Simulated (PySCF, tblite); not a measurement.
**C₆H₈BF: geometry, infrared bands and NMR shifts**

What infrared bands and NMR shifts should C₆H₈BF (`C=C(C)CC#CBF`) show?

Computed with tblite 0.8.0 and PySCF 2.14.0, with density-fitted response routines of our own, on a single molecule in the gas phase. Atoms count from 0, in the outputs and in this text.

**1. Starting geometry**

16 atoms, charge 0, multiplicity 1; geometry from: force field or distance geometry start.

Bonds of the start (Å): C0–C1 1.35, C1–C2 1.49, C1–C3 1.51, C3–C4 1.47, C4–C5 1.20, C5–B6 1.54, B6–F7 1.45, C0–H8 1.08, C0–H9 1.10, C2–H10 1.11, C2–H11 1.12, C2–H12 1.11, C3–H13 1.12, C3–H14 1.10, B6–H15 1.17.

**2. Relaxing the molecule with GFN2-xTB**

Job settings and geometry (Å):

```
{"job": {"kind": "relax", "xc": "GFN2-xTB", "basis": "xTB"}, "charge": 0, "multiplicity": 1}
C     -1.148400    -1.306100     0.860500
C     -1.168700    -0.431200    -0.172100
C     -2.293300     0.536400    -0.292300
C     -0.052000    -0.451000    -1.191000
C      1.192600     0.043700    -0.584900
C      2.211200     0.458500    -0.108800
B      3.516400     0.988400     0.510300
F      3.663600     1.048800     1.954300
H     -0.347200    -2.026700     0.976400
H     -1.960300    -1.303300     1.601400
H     -2.359100     1.177900     0.609000
H     -3.263200    -0.015300    -0.406800
H     -2.176000     1.200600    -1.168800
H      0.111900    -1.496600    -1.549400
H     -0.306700     0.181000    -2.058300
H      4.371600     1.403600    -0.169200
```

Launch:

```console
$ OMP_NUM_THREADS=1 python probes_run.py task.json out
```

The driver reads the jobs from task.json and runs them one after another.

Standard output:

```text
step      E/eV     max force
  0    -621.36889    3.301
  1    -621.53503    4.446
  2    -621.66532    1.907
  3    -621.71404    1.108
  4    -621.73401    0.532
  5    -621.74711    0.304
  6    -621.75102    0.191
  7    -621.75317    0.109
  8    -621.75500    0.126
  9    -621.75621    0.103
 10    -621.75709    0.078
 11    -621.75788    0.071
 12    -621.75879    0.082
 13    -621.75970    0.087
 14    -621.76038    0.063
 15    -621.76080    0.054
 16    -621.76109    0.055
 17    -621.76134    0.042
 18    -621.76154    0.035
 19    -621.76170    0.034
 20    -621.76184    0.042
 21    -621.76197    0.037
 22    -621.76206    0.020
 23    -621.76210    0.014
 24    -621.76213    0.014
 25    -621.76216    0.016
 26    -621.76221    0.019
 27    -621.76227    0.019
 28    -621.76234    0.018
 29    -621.76243    0.024
 30    -621.76253    0.026
 31    -621.76263    0.025
 32    -621.76275    0.027
 33    -621.76289    0.031
 34    -621.76303    0.036
 35    -621.76316    0.031
 36    -621.76326    0.025
 37    -621.76336    0.021
 38    -621.76347    0.030
 39    -621.76357    0.031
 40    -621.76367    0.026
 41    -621.76379    0.030
 42    -621.76391    0.029
 43    -621.76402    0.025
 44    -621.76411    0.028
 45    -621.76422    0.028
 46    -621.76437    0.037
 47    -621.76464    0.045
 48    -621.76508    0.064
 49    -621.76575    0.089
 50    -621.76674    0.111
 51    -621.76833    0.135
 52    -621.77099    0.187
 53    -621.77493    0.217
 54    -621.77817    0.193
 55    -621.77519    0.442
 56    -621.78297    0.088
 57    -621.78506    0.087
 58    -621.78828    0.291
 59    -621.79101    0.086
 60    -621.79260    0.091
 61    -621.79468    0.214
 62    -621.79689    0.104
 63    -621.79867    0.113
 64    -621.80273    0.211
 65    -621.80589    0.095
 66    -621.80782    0.123
 67    -621.80890    0.110
 68    -621.81105    0.096
 69    -621.81263    0.116
 70    -621.81399    0.125
 71    -621.81474    0.081
 72    -621.81556    0.102
 73    -621.81663    0.063
 74    -621.81813    0.105
 75    -621.81942    0.082
 76    -621.82059    0.100
 77    -621.82195    0.106
 78    -621.82341    0.082
 79    -621.82574    0.125
 80    -621.82696    0.090
 81    -621.82807    0.160
 82    -621.82929    0.096
 83    -621.83039    0.089
 84    -621.83165    0.099
 85    -621.83383    0.145
 86    -621.83687    0.154
 87    -621.84069    0.150
 88    -621.84424    0.143
 89    -621.84686    0.176
 90    -621.84763    0.223
 91    -621.85048    0.170
 92    -621.85204    0.088
 93    -621.85456    0.098
 94    -621.85560    0.115
 95    -621.85751    0.146
 96    -621.85871    0.121
 97    -621.85971    0.076
 98    -621.86062    0.066
 99    -621.86172    0.065
100    -621.86244    0.058
101    -621.86283    0.059
102    -621.86316    0.056
103    -621.86351    0.053
104    -621.86391    0.056
105    -621.86424    0.051
106    -621.86444    0.043
107    -621.86481    0.046
108    -621.86516    0.042
109    -621.86548    0.052
110    -621.86574    0.055
111    -621.86595    0.031
112    -621.86614    0.026
113    -621.86624    0.033
114    -621.86633    0.020
115    -621.86638    0.022
116    -621.86643    0.014
117    -621.86646    0.023
118    -621.86650    0.023
119    -621.86654    0.022
120    -621.86658    0.015
121    -621.86662    0.013
122    -621.86666    0.012
123    -621.86670    0.011
124    -621.86674    0.010
125    -621.86678    0.012
126    -621.86684    0.016
127    -621.86692    0.018
128    -621.86699    0.019
129    -621.86704    0.019
130    -621.86708    0.014
131    -621.86714    0.022
132    -621.86723    0.025
133    -621.86736    0.033
134    -621.86749    0.025
135    -621.86759    0.022
136    -621.86766    0.016
137    -621.86771    0.017
138    -621.86777    0.014
139    -621.86779    0.012
140    -621.86781    0.009
```

The steps of the relaxation: (not every step is listed)

```csv
step,energy from step 0 (eV),largest force (eV/Å)
0,0.0000,3.3011
1,-0.1661,4.4459
2,-0.2964,1.9068
3,-0.3451,1.1082
4,-0.3651,0.5324
5,-0.3782,0.3044
6,-0.3821,0.1911
7,-0.3843,0.1091
8,-0.3861,0.1256
20,-0.3930,0.0423
32,-0.3939,0.0272
44,-0.3952,0.0282
56,-0.4141,0.0882
68,-0.4422,0.0956
80,-0.4581,0.0902
92,-0.4832,0.0881
104,-0.4950,0.0557
116,-0.4975,0.0139
128,-0.4981,0.0190
135,-0.4987,0.0220
136,-0.4988,0.0162
137,-0.4988,0.0173
138,-0.4989,0.0136
139,-0.4989,0.0122
140,-0.4989,0.0089
```

Distances of close pairs at the start and the end, largest changes first:

```
  bond  before (Å)  after (Å)  change (Å)
 B6–F7       1.453      1.321      -0.132
 C5–B6       1.539      1.506      -0.033
 C0–C1       1.354      1.322      -0.032
C2–H11       1.122      1.090      -0.031
C3–H13       1.117      1.093      -0.024
 C3–C4       1.470      1.447      -0.023
 C0–H9       1.099      1.077      -0.022
C2–H10       1.108      1.087      -0.022
```

The next job starts from the end point, and lists it.

**3. Vibrational analysis with GFN2-xTB**

Job settings and geometry (Å):

```
{"job": {"kind": "ir", "xc": "GFN2-xTB", "basis": "xTB"}, "charge": 0, "multiplicity": 1}
C     -1.624797    -1.674625     0.634345
C     -1.173776    -0.648212    -0.065745
C     -1.729854     0.735931     0.052615
C     -0.033917    -0.793475    -1.047177
C      1.117504    -0.027156    -0.622763
C      2.064369     0.624433    -0.248592
B      3.248745     1.432146     0.211238
F      3.244570     1.960429     1.421629
H     -1.206230    -2.662636     0.540194
H     -2.435811    -1.568093     1.334534
H     -2.540342     0.771339     0.775498
H     -2.103569     1.079588    -0.912223
H     -0.945226     1.423586     0.367267
H      0.259188    -1.842647    -1.140074
H     -0.344766    -0.434316    -2.034604
H      4.196313     1.632654    -0.455643
```

Standard output:

```text
mode    cm-1     km/mol
  1      16.2      0.47
  2      40.7      0.04
  3      62.2      0.24
  4     138.3      0.68
  5     157.0      0.27
  6     173.0      0.96
  7     327.5      3.04
  8     342.1      0.27
  9     378.4      0.76
 10     411.3      1.43
 11     454.3      9.14
 12     543.6      6.53
 13     689.4      8.47
 14     716.0    126.41
 15     795.5     32.41
 16     862.9      5.51
 17     892.7     18.22
 18     904.3     12.96
 19     969.2      0.16
 20    1029.7     44.31
 21    1032.1      4.85
 22    1044.8      2.79
 23    1118.9     84.25
 24    1134.0      2.81
 25    1261.5     31.34
 26    1269.4    102.69
 27    1305.2    285.74
 28    1400.2      6.80
 29    1414.8      7.54
 30    1428.7      4.03
 31    1476.9      6.72
 32    1483.2      5.68
 33    1735.4     32.09
 34    2307.8    297.05
 35    2595.7    168.77
 36    2927.0     21.97
 37    2963.2     20.10
 38    2998.8     29.53
 39    3016.3     21.89
 40    3051.1     28.47
 41    3103.1     22.68
 42    3126.6     50.00
```

The strongest bands and the atoms that carry them (share of the mass-weighted mode):

```csv
cm⁻¹,km/mol,atoms
716,126.4,"H15 53 %, B6 39 %"
1030,44.3,H15 57 %
1119,84.2,"B6 22 %, C5 17 %, F7 16 %, H13 15 %"
1269,102.7,"C1 36 %, C3 16 %, B6 11 %, H14 11 %"
1305,285.7,"B6 47 %, C3 17 %"
2308,297.1,"C4 51 %, C5 47 %"
2596,168.8,H15 92 %
3127,50.0,"H9 55 %, H8 35 %"
```

**4. Shielding tensors: PBE0/pcSseg-1**

Same as in step 3 but for these lines:

```diff
@@ -1,2 +1,2 @@
-{"job": {"kind": "ir", "xc": "GFN2-xTB", "basis": "xTB"}, "charge": 0, "multiplicity": 1}
+{"job": {"kind": "nmr", "xc": "PBE0", "basis": "pcSseg-1"}, "charge": 0, "multiplicity": 1}
 C     -1.624797    -1.674625     0.634345
```

Level: GIAO PBE0/pcSseg-1 NMR shielding, non-relativistic, gas phase.

Standard output:

```text
coarse grid: 13648 points
cycle   1  E = -357.5378462965  dE =  9.547e-01  |g| = 5.873e-01  |ddm| = 3.888e+00
cycle   2  E = -357.4918221395  dE =  4.602e-02  |g| = 7.977e-01  |ddm| = 1.083e+00
cycle   3  E = -357.6059155946  dE = -1.141e-01  |g| = 1.592e-01  |ddm| = 6.254e-01
cycle   4  E = -357.6114025301  dE = -5.487e-03  |g| = 6.313e-02  |ddm| = 1.780e-01
cycle   5  E = -357.6122887545  dE = -8.862e-04  |g| = 2.478e-02  |ddm| = 5.709e-02
cycle   6  E = -357.6124132453  dE = -1.245e-04  |g| = 2.622e-03  |ddm| = 2.046e-02
cycle   7  E = -357.6124146607  dE = -1.415e-06  |g| = 9.538e-04  |ddm| = 3.679e-03
final grid: 133040 points
cycle   8  E = -357.6659857600  dE = -5.514e-05  |g| = 6.994e-03  |ddm| = 5.611e-02
cycle   9  E = -357.6659827725  dE =  2.987e-06  |g| = 7.805e-03  |ddm| = 1.551e-02
cycle  10  E = -357.6659979911  dE = -1.522e-05  |g| = 1.945e-03  |ddm| = 8.348e-03
cycle  11  E = -357.6659989064  dE = -9.153e-07  |g| = 4.285e-04  |ddm| = 1.733e-03
cycle  12  E = -357.6659989403  dE = -3.394e-08  |g| = 2.162e-04  |ddm| = 4.451e-04
cycle  13  E = -357.6659989516  dE = -1.122e-08  |g| = 4.405e-05  |ddm| = 1.885e-04
cycle  14  E = -357.6659989521  dE = -5.156e-10  |g| = 9.042e-06  |ddm| = 5.074e-05
converged SCF energy = -357.6659989521

GIAO shielding tensors (ppm)
atom      isotropic    diamagn.    paramagn.     s11        s22        s33       span
  0 C       66.949     251.834    -184.885    -34.042     91.990    142.899    176.941
  1 C       37.608     262.141    -224.533    -85.301     40.381    157.743    243.044
  2 C      162.385     247.099     -84.714    146.353    154.612    186.190     39.837
  3 C      154.184     247.173     -92.989    140.896    149.199    172.457     31.561
  4 C       65.427     274.048    -208.621    -25.673     -5.631    227.585    253.258
  5 C       92.746     257.309    -164.562      5.964     12.121    260.154    254.190
  6 B       61.997     194.212    -132.216     20.441     69.198     96.352     75.911
  7 F      180.490     470.444    -289.954    -39.664     86.824    494.310    533.973
  8 H       26.581      31.413      -4.832     23.423     25.291     31.028      7.605
  9 H       26.509      30.710      -4.201     23.765     25.113     30.650      6.885
 10 H       29.817      30.239      -0.422     26.015     28.326     35.111      9.096
 11 H       30.082      29.213       0.869     26.507     28.139     35.599      9.091
 12 H       29.153      31.020      -1.867     24.479     29.336     33.643      9.164
 13 H       28.455      30.345      -1.891     24.146     28.083     33.135      8.988
 14 H       28.603      28.905      -0.302     25.161     27.355     33.294      8.132
 15 H       26.890      28.309      -1.419     24.759     25.919     29.993      5.234
```

It took 27 s on 1 thread of Arm Neoverse V2, shared host; peak memory 0.73 GiB.

Shifts follow as δ = σ(reference) − σ, with reference shieldings (ppm) from runs at the same level and on the same kind of geometry: ¹H TMS 31.72, ¹³C TMS 186.9, ¹⁹F CFCl3 170.9, ¹¹B BF3·OEt2 100.1. The references are single molecules in the gas phase, so shifts against H2O, NH3, PH3, H3PO4 or CFCl3 are not on the usual liquid scales and can be off by tens of ppm. Atoms listed in one row are averaged.

| atoms | environment | σ (ppm) | δ (ppm) | δ scaled to CDCl3 |
| --- | --- | --- | --- | --- |
| C1 | fully substituted alkene carbon | 37.6 | 149.3 | 143.8 |
| C4 | alkyne carbon | 65.4 | 121.5 | 116.7 |
| C0 | terminal =CH2 carbon | 66.9 | 120.0 | 115.2 |
| C5 | alkyne carbon | 92.7 | 94.2 | 90.0 |
| C3 | allylic sp3 CH2 | 154.2 | 32.7 | 30.0 |
| C2 | allylic methyl carbon | 162.4 | 24.5 | 22.0 |
| H9 | hydrogen on a terminal =CH2 carbon | 26.51 | 5.21 | 5.02 |
| H8 | hydrogen on a terminal =CH2 carbon | 26.58 | 5.14 | 4.95 |
| H15 | hydrogen on a boron bonded to C, F | 26.89 | 4.83 | – |
| H13, H14 | hydrogen on an allylic sp3 CH2 | 28.53 | 3.19 | 3.11 |
| H10, H11, H12 | hydrogen on an allylic methyl carbon | 29.68 | 2.03 | 2.02 |
| B6 | boron bonded to C, F, H | 62.0 | 38.1 | – |
| F7 | fluorine bonded to B | 180.5 | -9.5 | – |

The scaled column applies a straight-line fit of computed shieldings to shifts measured in CDCl3, and one for carbons that bear F (root-mean-square error 0.16 ppm for H, 1.9 ppm for C).

The run also stored atomic charges by several schemes (e):

```
atoms  Mulliken    IAO  Hirshfeld  ESP fit
   C0     -0.05  -0.33      -0.11    -0.67
   C1     -0.47   0.04       0.02     0.51
   C2     -0.14  -0.43      -0.12    -0.69
   C3     -0.09  -0.28      -0.05    -0.62
   C4      0.02   0.04       0.00     0.34
   C5     -0.29  -0.22      -0.15    -0.61
   B6      0.45   0.39       0.23     0.76
   F7     -0.28  -0.30      -0.13    -0.30
```

Mayer bond orders: C0–C1 1.99, C1–C2 1.04, C1–C3 1.05, C3–C4 1.03, C4–C5 2.52, C5–B6 1.11, B6–F7 1.15.

Orbitals, density, ELF and potential are computed afterwards from the orbital file.

Frontier orbitals at PBE0/pcSseg-1, with the share of their density that lies nearest to each atom:

```csv
orbital,energy (eV),lies on
HOMO,-7.60,"C0, C1 about 36 % each"
LUMO,-1.51,B6 40 %; C4 23 %; C5 11 %
```

ELF in a plane through or near 7 of the atoms.

Values, 10 rows by 14 columns:
```
0.00 0.00 0.00 0.00 0.00 0.00 0.00 0.00 0.00 0.00 0.00 0.00 0.00 0.00
0.00 0.00 0.00 0.00 0.00 0.00 0.00 0.00 0.01 0.01 0.00 0.00 0.00 0.00
0.00 0.00 0.00 0.00 0.00 0.00 0.14 0.82 0.21 0.87 0.01 0.00 0.00 0.00
0.00 0.00 0.00 0.03 0.01 0.08 0.28 1.00 0.31 0.96 0.04 0.00 0.00 0.00
0.00 0.02 0.78 0.41 0.67 0.66 0.24 0.16 0.94 0.18 0.01 0.00 0.00 0.00
0.00 0.21 1.00 0.95 0.91 0.29 0.49 0.54 0.68 0.83 0.27 0.00 0.00 0.00
0.00 0.02 0.98 0.45 0.42 0.81 0.67 0.58 0.24 0.44 0.28 0.00 0.00 0.00
0.00 0.00 0.01 0.00 0.09 0.33 0.05 0.99 0.49 0.05 0.02 0.00 0.00 0.00
0.00 0.00 0.00 0.00 0.00 0.00 0.00 0.70 0.06 0.00 0.00 0.00 0.00 0.00
0.00 0.00 0.00 0.00 0.00 0.00 0.00 0.00 0.00 0.00 0.00 0.00 0.00 0.00
```
The map spans 14.2 Å across and 9.3 Å up, centred on the molecule. Atoms in the plane (x, y in Å): C1 (1.3, -0.1), C2 (1.3, 1.3), C4 (-1.0, -0.6), C5 (-2.1, -0.3), H12 (0.3, 1.7), H13 (0.5, -2.0), H15 (-4.5, -0.3).

log10 of the density (e/Å³) in the same plane.

Ten even steps from ' ' (-4.0) to '@' (1.3):
```
                                                        
                                                        
                          ..::::::::::..                
                        ..::----------::..              
                      ..--==++++++++++--::              
        ..::::::::::::::==++########**++--..            
      ..::--------------==**%%##%%####++--..            
    ..::--====++==========++####@@##**==--..            
  ..::--++************++++++**######**==--::            
  ..::==**####**########******##%%##**++----..          
  ..--==**%%######@@%%%%########@@##**++==--..          
  ..::==**##****####%%%%%%##########**++==--..          
  ..::--==++++++++****##########****++++==--..          
    ..::--------==++++++****####++++====--::            
      ..::::::::--========++####++====--::..            
              ..::::::----==++++==--::::..              
                  ......::--====--::....                
                        ....::::....                    
                                                        
                                                        
```
The map spans 14.2 Å across and 9.3 Å up, centred on the molecule. Atoms in the plane (x, y in Å): C1 (1.3, -0.1), C2 (1.3, 1.3), C4 (-1.0, -0.6), C5 (-2.1, -0.3), H12 (0.3, 1.7), H13 (0.5, -2.0), H15 (-4.5, -0.3).

On the surface of density 0.002 e/bohr³ the electrostatic potential runs from -0.91 V near F7 to 1.14 V near B6.

**5. Summary of results**

| quantity | value |
| --- | --- |
| strongest single infrared mode (GFN2-xTB) | 2308 cm⁻¹, 297 km/mol |
| zero-point energy (GFN2-xTB) | 75.9 kcal/mol |
| ¹³C shifts against TMS (PBE0/pcSseg-1) | 149.3, 121.5, 120.0, 94.2, 32.7, 24.5 ppm |
| ¹H shifts against TMS (PBE0/pcSseg-1, means over atoms taken as alike) | 5.21, 5.14, 4.83, 3.19, 2.03 ppm |
| ¹¹B shifts against BF3·OEt2 (PBE0/pcSseg-1) | 38.1 ppm |
| ¹⁹F shifts against CFCl3 (PBE0/pcSseg-1) | -9.5 ppm |
| surface potential, least and greatest | -0.91 V and 1.14 V |

**Reading.** Relaxing lowered the energy by 0.499 eV in 140 steps; the close pair that moved most is B6–F7, from 1.453 to 1.321 Å. All 42 modes are real, so the xTB geometry is a minimum. The strongest single mode, at 2308 cm⁻¹, moves mainly C4 and C5. GFN2-xTB is a fitted tight-binding method: band positions and strengths are rough. Its intensities can rank the bands wrongly. C1 (fully substituted alkene carbon) lies farthest downfield among carbon, at 149.3 ppm; an sp2 carbon of a C=C bond. At PBE0/pcSseg-1: Shielding is most anisotropic at F7 (span 534 ppm, paramagnetic term -290 ppm). At PBE0/pcSseg-1, counted by nearest atom on the grid, the HOMO lies on C0, C1 about 36 % each, the LUMO on B6 40 %; C4 23 %.
